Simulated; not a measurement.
**Li2AgB3: one candidate of a structure search**

Aim: relax a trial structure of Li2AgB3 and see where it ends.

Computed with an electronic-structure code (DFT PBE, scalar-relativistic, plane waves, PAW, unless a step's input says otherwise).

3 further runs of the same task are left out: 2 that didn't finish, 1 set aside as unsound or not needed.

**1. The structure to begin with**

The structure is tetragonal, space group P4/mmm (No. 123). The conventional cell has a = 3.487 Å, b = 3.487 Å, c = 6.331 Å, α = 90.00°, β = 90.00°, γ = 90.00°. Li (site symmetry 4/mmm) is surrounded by 4 B at 1.74 Å. Around Ag (site symmetry 4/mmm) lie 4 B at 2.47 Å. B (site symmetry mmm) has 4 Li at 1.74 Å as nearest neighbours. Around B (site symmetry 4/mmm) lie 4 Ag at 2.47 Å.

As a file:

```
CELL_PARAMETERS angstrom
3.48690 0.00000 0.00000
0.00000 3.48690 0.00000
0.00000 0.00000 6.33140
ATOMIC_POSITIONS crystal
Li 0.00000 0.00000 0.00000
Li 0.50000 0.50000 0.00000
Ag 0.50000 0.50000 0.50000
B 0.00000 0.50000 0.00000
B 0.50000 0.00000 0.00000
B 0.00000 0.00000 0.50000
```

The cell is invented: random cell by space group and Wyckoff sites (P4/mmm, No. 123). Lengths come from tabulated atomic sizes and are only a guess.

**2. Probe: one point on a coarse mesh**

The input, input.yaml:

```yaml
crystal:
  lattice:
    - [3.48690402, 0.0, 0.0]
    - [0.0, 3.48690402, 0.0]
    - [0.0, 0.0, 6.33140346]
  atoms:
    - { symbol: Li, position: [0.0, 0.0, 0.0] }
    - { symbol: Li, position: [0.5, 0.5, 0.0] }
    - { symbol: Ag, position: [0.5, 0.5, 0.5] }
    - { symbol: B, position: [0.0, 0.5, 0.0] }
    - { symbol: B, position: [0.5, 0.0, 0.0] }
    - { symbol: B, position: [0.0, 0.0, 0.5] }
basis:
  ecutwfc: 420
kpoints:
  mp_grid: { grid: [6, 6, 4] }
hamiltonian:
  xc: pbe
scf:
  occupations: { method: gaussian, width: 0.1 }
  lower_state_search: "off"
output:
  forces: true
  stress: true
  eigenvalues: true
```

Run with:

```sh
dft run input.yaml --threads 1 --pin off --max-ram 2048MiB --backend cpu --events-out ev --progress --plain --runs-dir out
```

What it wrote (excerpt; [...] marks lines left out):

```text
Warning: RAYON_NUM_THREADS=1 ignored (pool sized by the plan → 1); use --threads N
[...]
Pseudopotentials: kind: paw
Pseudopotential: Li, paw, valence charge 3, recommended cutoff 420 eV (normal), Li.paw
Pseudopotential: Ag, paw, valence charge 19, recommended cutoff 420 eV (normal), Ag.paw
Pseudopotential: B, paw, valence charge 3, recommended cutoff 420 eV (normal), B.paw
Functional definition: PBE
[...]
Crystal: 6 atoms, lattice volume = 76.980 Å³
Basis set: ecut = 420 eV, 1497 PW (Γ), exchange–correlation on 48×48×90 points (8 copies of the dense FFT grid, shifted against one another)
Bands: 23, of which v1, the nominal top of the filled ones, is band 17 counted from 1 (16 counted from 0)
Symmetry: 16 space group operations
Space group: P4/mmm (ITA 123), of the structure as read, at distance tolerance 4.3e-5 Å
k-points: 30 of 144
[...]
SCF iter   1: F=—  HF=-8455.039381 eV  |F-HF|=—  |Δ(HF+E_count)|=         —  Δρ=5.59e-3  dr2=2.89e-2  ethr=1.77e-3  ⟨swp⟩=5.4  Hψ=2904  notcnv=0
[...]
SCF iter   7: F=-8455.035162 eV  HF=-8455.035162 eV  |F-HF|=1.27e-11  |Δ(HF+E_count)|=   4.73e-8  Δρ=3.54e-6  dr2=1.07e-8  ethr=2.94e-10  ⟨swp⟩=7.0  Hψ=2524  notcnv=0
[...]
SCF converged after 7 iterations
Free energy (F): -8455.035162 eV
[...]
E sigma→0 (E₀):  -8455.028351 eV
Entropy (-TS):   -0.013622 eV (-2.270 meV/atom)
Fermi energy:    6.213428 eV
[...]
--- Forces (eV/Å), atoms counted from 1 ---
  atom   1  Li     0.00000000     0.00000000     0.00000000
  atom   2  Li     0.00000000     0.00000000     0.00000000
  atom   3  Ag     0.00000000     0.00000000     0.00000000
  atom   4  B      0.00000000    -0.00000000     0.00000000
  atom   5  B     -0.00000000     0.00000000     0.00000000
  atom   6  B     -0.00000000     0.00000000     0.00000000
[...]
--- Stress (GPa, compression-positive) ---
       21.850093       0.000000       0.000000
        0.000000      21.850093       0.000000
        0.000000       0.000000      -6.076531
  P = ⅓ Tr σ = 12.5412 GPa (125.412 kbar)
--- Band table (eV; the first three rows and the last of 30) ---
  k-point 0: bands = ["-85.9235", "-49.4450", "-49.4450", "-49.2513", "-37.9356", "-37.7533", "-2.3098", "-0.8173", "1.2552", "1.8226", "2.1178", "2.1178", "2.4648", "2.5752", "3.4565", "3.4565", "6.0060", "7.4472", "7.4472", "7.8263", "10.3959", "11.2377", "11.2377"]
[...]
```

It took 2.7 s on 1 thread of Arm Neoverse V2, shared host; peak memory 0.34 GiB.

Read-out: pressure 12.5 GPa, largest force 0.00 eV/Å, gap on this mesh none (metal). A cheap, loose relaxation comes first.

**3. A loose first relaxation**

Edit input.yaml of step 2 so:

```diff
@@ -25 +25,6 @@
   eigenvalues: true
+relax:
+  adjacent_minimum: "off"
+  f_tol: 0.04
+  max_steps: 70
+  cell: { stress_tol: 0.4 }
```

Run with:

```sh
dft run input.yaml --threads 1 --pin off --max-ram 2048MiB --backend cpu --events-out ev --progress --plain --runs-dir out
```

What it wrote:

```text
Warning: RAYON_NUM_THREADS=1 ignored (pool sized by the plan → 1); use --threads N
Engine: dft, aarch64-unknown-linux-gnu
[... 5 set-up lines as earlier in the session ...]
  parameter kappa = 0.804
  parameter beta = 0.06672455060314922
  exchange = pbe_x(kappa = kappa, mu = beta*pi^2/3)
  correlation = pbe_c(beta = beta)
Crystal: 6 atoms, lattice volume = 76.980 Å³
Basis set: ecut = 420 eV, 1497 PW (Γ), exchange–correlation on 48×48×90 points (8 copies of the dense FFT grid, shifted against one another)
Bands: 23, of which v1, the nominal top of the filled ones, is band 17 counted from 1 (16 counted from 0)
[... 2 set-up lines as earlier in the session ...]
k-points: 30 of 144
Non-local potential: Li, projectors of the file, l = 0: 3, l = 1: 2, l = 2: 1
Non-local potential: Ag, projectors of the file, l = 0: 3, l = 1: 2, l = 2: 2, l = 3: 1
Non-local potential: B, projectors of the file, l = 0: 2, l = 1: 2, l = 2: 1
PAW form: soft (Blöchl's): semilocal exchange-correlation on the pseudo side does not see the compensation charge
PAW one-centre angular grid: Li, 110 points (default); XC on 64 Gauss nodes
PAW one-centre angular grid: Ag, 590 points (default); XC on 64 Gauss nodes
PAW one-centre angular grid: B, 110 points (default); XC on 64 Gauss nodes
Initial density: superposition of atomic densities (neutral atoms: chi_scale 0, normalization atom), corrected by the library's trained network
Initial wavefunctions: pseudopotential atomic-orbital guess
Functional: x = pbe(κ = 0.804, μ = 0.2195149727645171), c = pbe(β = 0.06672455060314922)
SCF iter   1: F=—  HF=-8455.039381 eV  |F-HF|=—  |Δ(HF+E_count)|=         —  Δρ=5.59e-3  dr2=2.89e-2  ethr=1.77e-3  ⟨swp⟩=5.4  Hψ=2904  notcnv=0
preconditioner: auto → Kerker (q_TF=auto, 2.381 Å⁻¹)  [metal: Δε(μ)=0.015 eV  Ē_g=6.711 eV  σ=0.100 eV  W_gap=0.08  n_scr=16 (ndim 8)  ℏωp=19.9 eV  f_vac=0.000  D(μ)=2.77/eV (n_scr^D=20)]
SCF iter   2: F=—  HF=-8455.037195 eV  |F-HF|=—  |Δ(HF+E_count)|=   2.19e-3  Δρ=3.21e-3  dr2=1.16e-2  ethr=8.51e-5  ⟨swp⟩=1.0  Hψ=930  notcnv=0
SCF iter   3: F=—  HF=-8455.035302 eV  |F-HF|=—  |Δ(HF+E_count)|=   1.89e-3  Δρ=6.97e-4  dr2=7.81e-4  ethr=3.40e-5  ⟨swp⟩=2.5  Hψ=982  notcnv=0
SCF iter   4: F=—  HF=-8455.035219 eV  |F-HF|=—  |Δ(HF+E_count)|=   8.25e-5  Δρ=3.02e-4  dr2=6.72e-5  ethr=2.30e-6  ⟨swp⟩=2.7  Hψ=1001  notcnv=0
SCF iter   5: F=—  HF=-8455.035160 eV  |F-HF|=—  |Δ(HF+E_count)|=   5.91e-5  Δρ=7.80e-5  dr2=5.11e-6  ethr=1.98e-7  ⟨swp⟩=2.0  Hψ=984  notcnv=0
SCF iter   6: F=—  HF=-8455.035162 eV  |F-HF|=—  |Δ(HF+E_count)|=   2.17e-6  Δρ=1.46e-5  dr2=2.13e-7  ethr=1.50e-8  ⟨swp⟩=2.0  Hψ=980  notcnv=0
SCF iter   7: F=-8455.035162 eV  HF=-8455.035162 eV  |F-HF|=1.27e-11  |Δ(HF+E_count)|=   4.73e-8  Δρ=3.54e-6  dr2=1.07e-8  ethr=2.94e-10  ⟨swp⟩=7.0  Hψ=2524  notcnv=0
SCF 1 converged in 7 iterations: F = -8455.035162 eV  dr2 = 1.07e-8
relax step   1: F+E_penalty+E_count = -8455.03516249 eV  Δ(F+E_penalty+E_count) = +0.000e0 eV  max|allowed force component| = 1.693e-30 eV/Å  Δτ_max = 0.0000 Å  P = +12.541 GPa  Ω = 76.980 Å³  (7 SCF iters, dr2 threshold 1.00e-7 eV, accepted)
Crystal: 6 atoms, lattice volume = 77.450 Å³
Basis set: ecut = 420 eV, 1513 PW (Γ), exchange–correlation on 48×48×90 points (8 copies of the dense FFT grid, shifted against one another)
Initial density: handed on by an earlier stage of this run
Initial wavefunctions: those handed on with the density
iter 1 solved again at ethr=1.71e-4 eV; its pass at ethr=3.10e-3 eV (dr2=5.80e-2 eV) is discarded
SCF iter   1: F=—  HF=-8455.721814 eV  |F-HF|=—  |Δ(HF+E_count)|=         —  Δρ=6.86e-3  dr2=5.72e-2  ethr=1.71e-4  ⟨swp⟩=1.0  Hψ=3671  notcnv=0
preconditioner: auto → Kerker (q_TF=auto, 2.378 Å⁻¹)  [metal: Δε(μ)=0.039 eV  Ē_g=6.532 eV  σ=0.100 eV  W_gap=0.22  n_scr=16 (ndim 8)  ℏωp=19.8 eV  f_vac=0.000  D(μ)=2.34/eV (n_scr^D=16)]
SCF iter   2: F=—  HF=-8455.715630 eV  |F-HF|=—  |Δ(HF+E_count)|=   6.18e-3  Δρ=3.85e-3  dr2=2.01e-2  ethr=1.68e-4  ⟨swp⟩=1.0  Hψ=690  notcnv=0
SCF iter   3: F=—  HF=-8455.712188 eV  |F-HF|=—  |Δ(HF+E_count)|=   3.44e-3  Δρ=8.70e-4  dr2=1.34e-3  ethr=5.92e-5  ⟨swp⟩=1.5  Hψ=704  notcnv=0
SCF iter   4: F=—  HF=-8455.712005 eV  |F-HF|=—  |Δ(HF+E_count)|=   1.83e-4  Δρ=2.91e-4  dr2=9.60e-5  ethr=3.95e-6  ⟨swp⟩=2.5  Hψ=962  notcnv=0
SCF iter   5: F=—  HF=-8455.711891 eV  |F-HF|=—  |Δ(HF+E_count)|=   1.14e-4  Δρ=7.67e-5  dr2=3.23e-6  ethr=2.82e-7  ⟨swp⟩=2.2  Hψ=1006  notcnv=0
SCF iter   6: F=-8455.711891 eV  HF=-8455.711891 eV  |F-HF|=1.79e-8  |Δ(HF+E_count)|=   8.04e-7  Δρ=1.73e-5  dr2=3.15e-7  ethr=1.76e-9  ⟨swp⟩=5.1  Hψ=2899  notcnv=0
SCF 2 converged in 6 iterations: F = -8455.711891 eV  dr2 = 3.15e-7
relax step   2: F+E_penalty+E_count = -8455.71189144 eV  Δ(F+E_penalty+E_count) = -6.767e-1 eV  max|allowed force component| = 1.105e-29 eV/Å  Δτ_max = 0.0000 Å  P = +7.936 GPa  Ω = 77.450 Å³  energy of the carried Pulay correction = -6.124e-4 eV  (6 SCF iters, dr2 threshold 6.00e-7 eV, accepted)
Crystal: 6 atoms, lattice volume = 78.297 Å³
Basis set: ecut = 420 eV, 1531 PW (Γ), exchange–correlation on 48×48×90 points (8 copies of the dense FFT grid, shifted against one another)
iter 1 solved again at ethr=3.89e-4 eV; its pass at ethr=3.10e-3 eV (dr2=1.32e-1 eV) is discarded
SCF iter   1: F=—  HF=-8456.333346 eV  |F-HF|=—  |Δ(HF+E_count)|=         —  Δρ=8.97e-3  dr2=1.31e-1  ethr=3.89e-4  ⟨swp⟩=1.0  Hψ=3735  notcnv=0
preconditioner: auto → Kerker (q_TF=auto, 2.374 Å⁻¹)  [metal: Δε(μ)=0.053 eV  Ē_g=6.309 eV  σ=0.100 eV  W_gap=0.28  n_scr=16 (ndim 8)  ℏωp=19.7 eV  f_vac=0.000  D(μ)=2.25/eV (n_scr^D=16)]
SCF iter   2: F=—  HF=-8456.318862 eV  |F-HF|=—  |Δ(HF+E_count)|=   1.45e-2  Δρ=4.87e-3  dr2=4.29e-2  ethr=3.86e-4  ⟨swp⟩=1.0  Hψ=690  notcnv=0
SCF iter   3: F=—  HF=-8456.311566 eV  |F-HF|=—  |Δ(HF+E_count)|=   7.30e-3  Δρ=8.47e-4  dr2=1.19e-3  ethr=1.26e-4  ⟨swp⟩=1.3  Hψ=700  notcnv=0
SCF iter   4: F=—  HF=-8456.311457 eV  |F-HF|=—  |Δ(HF+E_count)|=   1.09e-4  Δρ=3.45e-4  dr2=9.72e-5  ethr=3.51e-6  ⟨swp⟩=2.5  Hψ=1238  notcnv=0
SCF iter   5: F=—  HF=-8456.311275 eV  |F-HF|=—  |Δ(HF+E_count)|=   1.82e-4  Δρ=8.13e-5  dr2=5.68e-6  ethr=2.86e-7  ⟨swp⟩=2.3  Hψ=1083  notcnv=0
SCF iter   6: F=-8456.311277 eV  HF=-8456.311276 eV  |F-HF|=2.93e-8  |Δ(HF+E_count)|=   1.01e-6  Δρ=1.61e-5  dr2=2.66e-7  ethr=1.76e-9  ⟨swp⟩=7.0  Hψ=3180  notcnv=0
the search or the solves at the SCF's close seem to have found levels that the self-consistency loop had missed (the run counts 1). By its estimate they hold under 1e-12 electrons; where the run keeps them, the occupations were computed again with them
SCF 3 converged in 6 iterations: F = -8456.311277 eV  dr2 = 2.66e-7
relax step   3: F+E_penalty+E_count = -8456.31127652 eV  Δ(F+E_penalty+E_count) = -5.994e-1 eV  max|allowed force component| = 1.035e-29 eV/Å  Δτ_max = 0.0000 Å  P = +4.140 GPa  Ω = 78.297 Å³  energy of the carried Pulay correction = -1.429e-3 eV  (6 SCF iters, dr2 threshold 6.00e-7 eV, accepted)
[... from here on, the SCF cycles and remarks between the steps are left out ...]
relax step   4: F+E_penalty+E_count = -8456.74496625 eV  Δ(F+E_penalty+E_count) = -4.337e-1 eV  max|allowed force component| = 3.287e-31 eV/Å  Δτ_max = 0.0000 Å  P = +2.446 GPa  Ω = 77.961 Å³  energy of the carried Pulay correction = -1.620e-3 eV  (6 SCF iters, dr2 threshold 6.00e-7 eV, accepted)
relax step   5: F+E_penalty+E_count = -8457.05147943 eV  Δ(F+E_penalty+E_count) = -3.065e-1 eV  max|allowed force component| = 6.235e-29 eV/Å  Δτ_max = 0.0000 Å  P = +0.972 GPa  Ω = 76.901 Å³  energy of the carried Pulay correction = -1.423e-3 eV  (6 SCF iters, dr2 threshold 6.00e-7 eV, accepted)
relax step   6: F+E_penalty+E_count = -8457.23313174 eV  Δ(F+E_penalty+E_count) = -1.817e-1 eV  max|allowed force component| = 1.044e-29 eV/Å  Δτ_max = 0.0000 Å  P = +1.007 GPa  Ω = 74.622 Å³  energy of the carried Pulay correction = -5.379e-4 eV  (6 SCF iters, dr2 threshold 6.00e-7 eV, accepted)
relax step   7: F+E_penalty+E_count = -8457.28610620 eV  Δ(F+E_penalty+E_count) = -5.297e-2 eV  max|allowed force component| = 1.882e-30 eV/Å  Δτ_max = 0.0000 Å  P = +1.704 GPa  Ω = 72.819 Å³  energy of the carried Pulay correction = +9.923e-5 eV  (7 SCF iters, dr2 threshold 6.00e-7 eV, accepted)
relax step   8: F+E_penalty+E_count = -8457.30232593 eV  Δ(F+E_penalty+E_count) = -1.622e-2 eV  max|allowed force component| = 7.231e-31 eV/Å  Δτ_max = 0.0000 Å  P = +0.138 GPa  Ω = 75.134 Å³  energy of the carried Pulay correction = -1.067e-3 eV  (6 SCF iters, dr2 threshold 6.00e-7 eV, accepted)
relax step   9: F+E_penalty+E_count = -8457.33643117 eV  Δ(F+E_penalty+E_count) = -3.411e-2 eV  max|allowed force component| = 1.056e-29 eV/Å  Δτ_max = 0.0000 Å  P = +0.729 GPa  Ω = 75.134 Å³  stress off target by 1.16e0 GPa  SCF on the basis re-selected at this cell (its energy is not comparable with the rows above)  (6 SCF iters)
relax step  10: F+E_penalty+E_count = -8457.34097433 eV  Δ(F+E_penalty+E_count) = -4.543e-3 eV  max|allowed force component| = 6.574e-31 eV/Å  Δτ_max = 0.0000 Å  P = +0.104 GPa  Ω = 76.057 Å³  energy of the carried Pulay correction = -4.757e-4 eV  (6 SCF iters, dr2 threshold 6.00e-7 eV, accepted)
iter 1 solved again at ethr=2.43e-8 eV; its pass at ethr=3.10e-3 eV (dr2=8.25e-6 eV) is discarded
SCF iter   1: F=—  HF=-8457.341515 eV  |F-HF|=—  |Δ(HF+E_count)|=         —  Δρ=4.57e-5  dr2=2.08e-7  ethr=2.43e-8  ⟨swp⟩=3.0  Hψ=4621  notcnv=0
preconditioner: auto → Kerker (q_TF=auto, 2.386 Å⁻¹)  [metal: Δε(μ)=0.035 eV  Ē_g=6.172 eV  σ=0.100 eV  W_gap=0.20  n_scr=18 (ndim 8)  ℏωp=20.0 eV  f_vac=0.000  D(μ)=2.21/eV (n_scr^D=18)]
SCF iter   2: F=—  HF=-8457.341464 eV  |F-HF|=—  |Δ(HF+E_count)|=   5.07e-5  Δρ=2.41e-5  dr2=9.75e-8  ethr=6.12e-10  ⟨swp⟩=2.0  Hψ=1089  notcnv=0
SCF iter   3: F=—  HF=-8457.341466 eV  |F-HF|=—  |Δ(HF+E_count)|=   1.77e-6  Δρ=3.58e-6  dr2=9.39e-9  ethr=2.87e-10  ⟨swp⟩=2.0  Hψ=1016  notcnv=0
SCF iter   4: F=-8457.341466 eV  HF=-8457.341466 eV  |F-HF|=4.57e-10  |Δ(HF+E_count)|=  3.84e-10  Δρ=1.71e-6  dr2=2.76e-9  ethr=1.13e-11  ⟨swp⟩=4.0  Hψ=2008  notcnv=0
SCF 11 converged in 4 iterations: F = -8457.341466 eV  dr2 = 2.76e-9
relax step  11: F+E_penalty+E_count = -8457.34146580 eV  Δ(F+E_penalty+E_count) = -4.915e-4 eV  max|allowed force component| = 7.396e-31 eV/Å  Δτ_max = 0.0000 Å  P = +0.108 GPa  Ω = 76.057 Å³  stress off target by 1.29e-1 GPa  SCF on the basis re-selected at this cell (its energy is not comparable with the rows above)  (4 SCF iters)
basis re-selected at this cell: Δ(F+E_penalty+E_count) = -4.915e-4 eV, ΔP = +0.004 GPa vs the last step (what re-selecting the basis moved, of the pressure what is left beyond the Pulay correction that the steps carried, after the strain that the cell walked since its last selection, with what the two solves' SCF thresholds leave and, on support functions, any second-order correction that the steps lacked; it is no measure of the basis error at this ecutwfc). This SCF's stress stands 1.29e-1 GPa from its target on what of the cell is left free (relax.cell.stress_tol is 4.00e-1 GPa) and its largest allowed force component is 7.40e-31 eV/Å (relax.f_tol is 4.00e-2 eV/Å): within both
SCF converged after 4 iterations
Free energy (F): -8457.341466 eV
Harris-Foulkes:  -8457.341466 eV  (|F-HF|=4.57e-10)
Internal energy: -8457.330420 eV  (E = F + TS)
E sigma→0 (E₀):  -8457.335943 eV
Entropy (-TS):   -0.011045 eV (-1.841 meV/atom)
Fermi energy:    6.527558 eV
--- Per-component energies (eV) ---
  E_band       = -553.791975
  E_kinetic    = 684.072196
  E_local      = -3755.032874  (includes V_loc(G=0)·N_el)
  E_nonlocal   = 61.423632
  E_hartree    = 1632.076941
  E_xc         = -291.734499
  E_vxc        = -362.449664  (∫ρ·V_xc dr)
  E_paw        = -4180.412300  (= ΣΔE_a)
  E_vpaw       = -445.958567  (= ΣTr[D̂ρ^β])
  E_aug_tail   = 0.000360  (compensation charges beyond the density's cutoff)
  E_ewald      = -2607.723876
  E_smearing   = -0.011045  (= −TS)
  E_closure    = -0.000000  (closes the sum)
  Σ components = -8457.341466   (vs F -8457.341466, Δ=0.00e0)
--- Forces (eV/Å), atoms counted from 1 ---
  atom   1  Li     0.00000000     0.00000000     0.00000000
  atom   2  Li     0.00000000    -0.00000000     0.00000000
  atom   3  Ag     0.00000000     0.00000000     0.00000000
  atom   4  B     -0.00000000     0.00000000     0.00000000
  atom   5  B      0.00000000    -0.00000000     0.00000000
  atom   6  B      0.00000000     0.00000000     0.00000000
  max |Σ_I F_I| component: 1.68e-30 eV/Å
--- Stress (GPa, compression-positive) ---
        0.129041       0.000000       0.000000
        0.000000       0.129041       0.000000
        0.000000       0.000000       0.065590
  P = ⅓ Tr σ = 0.1079 GPa (1.079 kbar)
--- Band table (eV; the first three rows and the last of 30) ---
  k-point 0: bands = ["-85.1005", "-48.6942", "-48.5376", "-48.5376", "-38.0706", "-37.7465", "-2.1398", "1.5098", "2.0802", "2.5351", "2.5351", "2.7242", "3.6728", "3.9088", "3.9335", "3.9335", "4.3878", "8.4036", "8.4036", "9.2119", "9.2711", "9.7245", "9.7856"]
  k-point 1: bands = ["-85.1005", "-48.6949", "-48.5376", "-48.5376", "-38.0684", "-37.7465", "-1.7924", "0.7595", "2.2091", "2.2770", "2.2770", "2.3197", "2.7278", "4.1793", "4.4830", "4.4830", "6.0374", "8.0324", "8.0324", "8.6760", "9.1858", "9.6312", "9.6312"]
  k-point 2: bands = ["-85.1005", "-48.6956", "-48.5376", "-48.5376", "-38.0662", "-37.7464", "-0.9165", "-0.5898", "2.0695", "2.0963", "2.0963", "2.3688", "2.7314", "3.9412", "5.0958", "5.0958", "7.1423", "7.3922", "7.3922", "8.5208", "9.1116", "9.6917", "9.6917"]
  k-point 29: bands = ["-85.1005", "-48.6955", "-48.5383", "-48.5383", "-38.0654", "-37.7475", "0.1960", "0.1960", "0.5968", "2.1935", "2.9182", "3.3088", "3.3088", "3.8966", "3.9698", "4.3371", "4.3371", "4.3822", "6.5595", "10.0913", "10.7702", "10.7702", "11.1318"]
--- Relaxed structure (9 steps of the walk, 9 accepted, 2 SCFs on fresh bases) ---
  F+E_penalty+E_count = -8457.34146580 eV   max|allowed force component| = 7.396e-31 eV/Å   (the final SCF, on the basis selected at the relaxed cell)
  cell:  # Å, volume = 76.0570 Å³
    - [4.074290251320606, 4.814896909320781e-33, 0.0]
    - [4.183435019573793e-33, 4.074290251320606, 0.0]
    - [0.0, 0.0, 4.581792800878945]
  atoms:
    - { symbol: Li, position: [-8.209021797343093e-35, -7.539058100856213e-36, 0.0] }
    - { symbol: Li, position: [0.5, 0.5, 0.0] }
    - { symbol: Ag, position: [0.5, 0.5, 0.5] }
    - { symbol: B, position: [1.3857303454541437e-34, 0.5, 0.0] }
    - { symbol: B, position: [0.5, -5.968093243947999e-36, 0.0] }
    - { symbol: B, position: [-1.12147562746378e-35, 3.534895672658129e-35, 0.5] }
```

Run time: 36 s. Hardware: 1 thread of Arm Neoverse V2, shared host; peak memory 0.36 GiB.

The steps of the relaxation:

| step | energy from step 1 (eV/cell) | largest force component (eV/Å) | pressure (GPa) | volume (Å³) |
| --- | --- | --- | --- | --- |
| 1 | 0.0000 | 0.0000 | 12.54 | 76.98 |
| 2 | -0.6767 | 0.0000 | 7.94 | 77.45 |
| 3 | -1.2761 | 0.0000 | 4.14 | 78.30 |
| 4 | -1.7098 | 0.0000 | 2.45 | 77.96 |
| 5 | -2.0163 | 0.0000 | 0.97 | 76.90 |
| 6 | -2.1980 | 0.0000 | 1.01 | 74.62 |
| 7 | -2.2509 | 0.0000 | 1.70 | 72.82 |
| 8 | -2.2672 | 0.0000 | 0.14 | 75.13 |
| 9 | -2.3013 | 0.0000 | 0.73 | 75.13 |
| 10 | -2.3058 | 0.0000 | 0.10 | 76.06 |
| 11 | -2.3063 | 0.0000 | 0.11 | 76.06 |

Step 1 is the start. Steps 9, 11 each repeat the geometry before them on a plane-wave basis chosen anew, so the energy can jump there without any move.

|  | before | after | change |
| --- | --- | --- | --- |
| a (Å) | 3.487 | 4.074 | +16.8 % |
| b (Å) | 3.487 | 4.074 | +16.8 % |
| c (Å) | 6.331 | 4.582 | -27.6 % |
| volume (Å³/atom) | 12.83 | 12.68 | -1.2 % |
| shortest distance (Å) | 1.743 | 2.037 | +16.8 % |
| space group (0.01 Å) | P4/mmm | P4/mmm | same |

Forces and stress were held to the start's 16 operations: a distortion of lower symmetry was not tested.

(Continued in part 2 of 2.)
